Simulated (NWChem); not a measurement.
|  | SMILES | formula | geometry optimised at |
|---|---|---|---|
| A | C(=CBr)=C | C3H3Br | PBE-D3(BJ)/def2-SVP |
| B | CB(S)S | CH5BS2 | B3LYP/6-31G* (spherical d) |
| C | C=C(F)B(N)O | C2H5BFNO | PBE0/def2-SVP |
| D | F[C@H]([SiH3])CCl | C2H6ClFSi | PBE0/def2-SVP |

Question: Rank by dipole moment, lowest first, as NWChem gives it at LDA (Slater exchange, PW92)/6-31G*. Flexible species stand in one conformer each, which need not be the lowest.

Answer: B (0.78 D), A (1.80 D), D (2.42 D), C (3.02 D)
